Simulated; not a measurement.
A first try at a single point in a Gaussian basis of C5H10Se, SMILES C=C(C)CC[SeH], using the program's Python interface.

The script, `c5h10se.py`:
```python
'''Single point of C5H10Se in a Gaussian basis.'''

from pathlib import Path

import dft

GEOMETRY = '''
C    -0.92840   -0.29780    1.64920
C    -0.76930    0.29380    0.45590
C    -1.16800    1.73550    0.28720
C    -0.21160   -0.48850   -0.71110
C     1.29260   -0.70630   -0.55560
Se    1.98840   -1.68650   -2.08790
H    -1.33340    0.25270    2.49340
H    -0.65800   -1.33930    1.79540
H    -0.59450    2.36880    0.99680
H    -2.25350    1.85170    0.49090
H    -0.96230    2.09510   -0.74260
H    -0.39870    0.05430   -1.66250
H    -0.72930   -1.47000   -0.78350
H     1.50540   -1.29130    0.36450
H     1.81390    0.27290   -0.49170
H     3.40670   -1.64490   -1.49840
'''

system = dft.Crystal.molecule()
for line in GEOMETRY.strip().splitlines():
    symbol, *xyz = line.split()
    system = system.atom(symbol, [float(v) for v in xyz])

base = (
    system.calculation()
    .basis(gaussian='6-31G*')
    .functional('R2SCAN0')
    .spin('collinear', total=3)
    .orbitals()
)
res = base.run(threads=1, runs_dir='runs')
data = res.report

print('reference energy %16.6f eV' % data['reference_energy_ev'])
print('total energy     %16.6f eV' % data['free_energy_ev'])
print('occupied (up, down):', data['n_occupied'], ' virtual:', data['n_virtual'], ' frozen:', data['n_frozen'])

state = data['mean_field']['state']
print(f'mean field: {state["energy"]["hartree"]:.7f} Ha, <S^2> = {abs(state["spin_squared"]):.4f}, stability: {state.get("stability", {}).get("kind")}')

lines = Path(data['orbitals_path']).read_text().splitlines()
field_of = lambda key: [line.split('=')[1].strip() for line in lines if line.startswith(key)]
orbitals = [(27.211386 * float(e), s, float(n)) for e, s, n in zip(field_of('Ene='), field_of('Spin='), field_of('Occup='))]
homo = max(e for e, _, n in orbitals if n > 0.5)
lumo = min(e for e, _, n in orbitals if n < 0.5)
for e, spin, n in sorted(orbitals):
    if homo - 10 < e < lumo + 5:
        print(f'{spin:6s} {e:10.3f} eV  occupation {n:.0f}')
```

Output of `python c5h10se.py`:
```text
Traceback (most recent call last):
  File "c5h10se.py", line 38, in <module>
    res = base.run(threads=1, runs_dir='runs')
  ...
dft.GaussianBasisError: a molecule whose nuclei and cores have a total charge of 74 cannot have a net charge of 0 together with 3 unpaired electrons
```
(Library frames cut from the traceback.)

Why does it end like this?

The fault: the count of unpaired electrons doesn't fit the count of electrons. The change:

```diff
--- before
+++ after
@@ -34,3 +34,2 @@
     .functional('R2SCAN0')
-    .spin('collinear', total=3)
     .orbitals()
```

The mended script runs so:

Output of `python c5h10se.py`:
```text
reference energy    -70684.390304 eV
total energy        -70684.390304 eV
occupied (up, down): [37, 37]  virtual: [93, 93]  frozen: 0
mean field: -2597.6034321 Ha, <S^2> = 0.0000, stability: minimum
Alpha     -15.172 eV  occupation 2
Alpha     -13.593 eV  occupation 2
Alpha     -13.216 eV  occupation 2
Alpha     -12.184 eV  occupation 2
Alpha     -11.915 eV  occupation 2
Alpha     -11.452 eV  occupation 2
Alpha     -11.044 eV  occupation 2
Alpha     -10.511 eV  occupation 2
Alpha     -10.095 eV  occupation 2
Alpha      -9.617 eV  occupation 2
Alpha      -9.072 eV  occupation 2
Alpha      -7.025 eV  occupation 2
Alpha      -6.502 eV  occupation 2
Alpha       0.090 eV  occupation 0
Alpha       0.657 eV  occupation 0
Alpha       1.969 eV  occupation 0
Alpha       3.108 eV  occupation 0
Alpha       3.780 eV  occupation 0
Alpha       4.041 eV  occupation 0
Alpha       4.273 eV  occupation 0
Alpha       4.815 eV  occupation 0
Alpha       4.946 eV  occupation 0
```

Caveats:
- Total energies depend on the basis set; only differences at equal settings carry meaning.
- The geometry is a force-field or estimated start, not a minimum of this method, and the basis set is short of its limit.
- Alpha marks a spatial orbital of a restricted run, filled by both spins.
- Levels such as HOMO and LUMO are orbital energies: with these approximate functionals they aren't the ionisation energy and electron affinity, and their gap isn't the fundamental gap.
- Timing: 14 s on 1 thread of Arm Neoverse V2 (shared host), peak memory 0.41 GiB.

(Lines on the test bed's own set-up are left out of the output.)
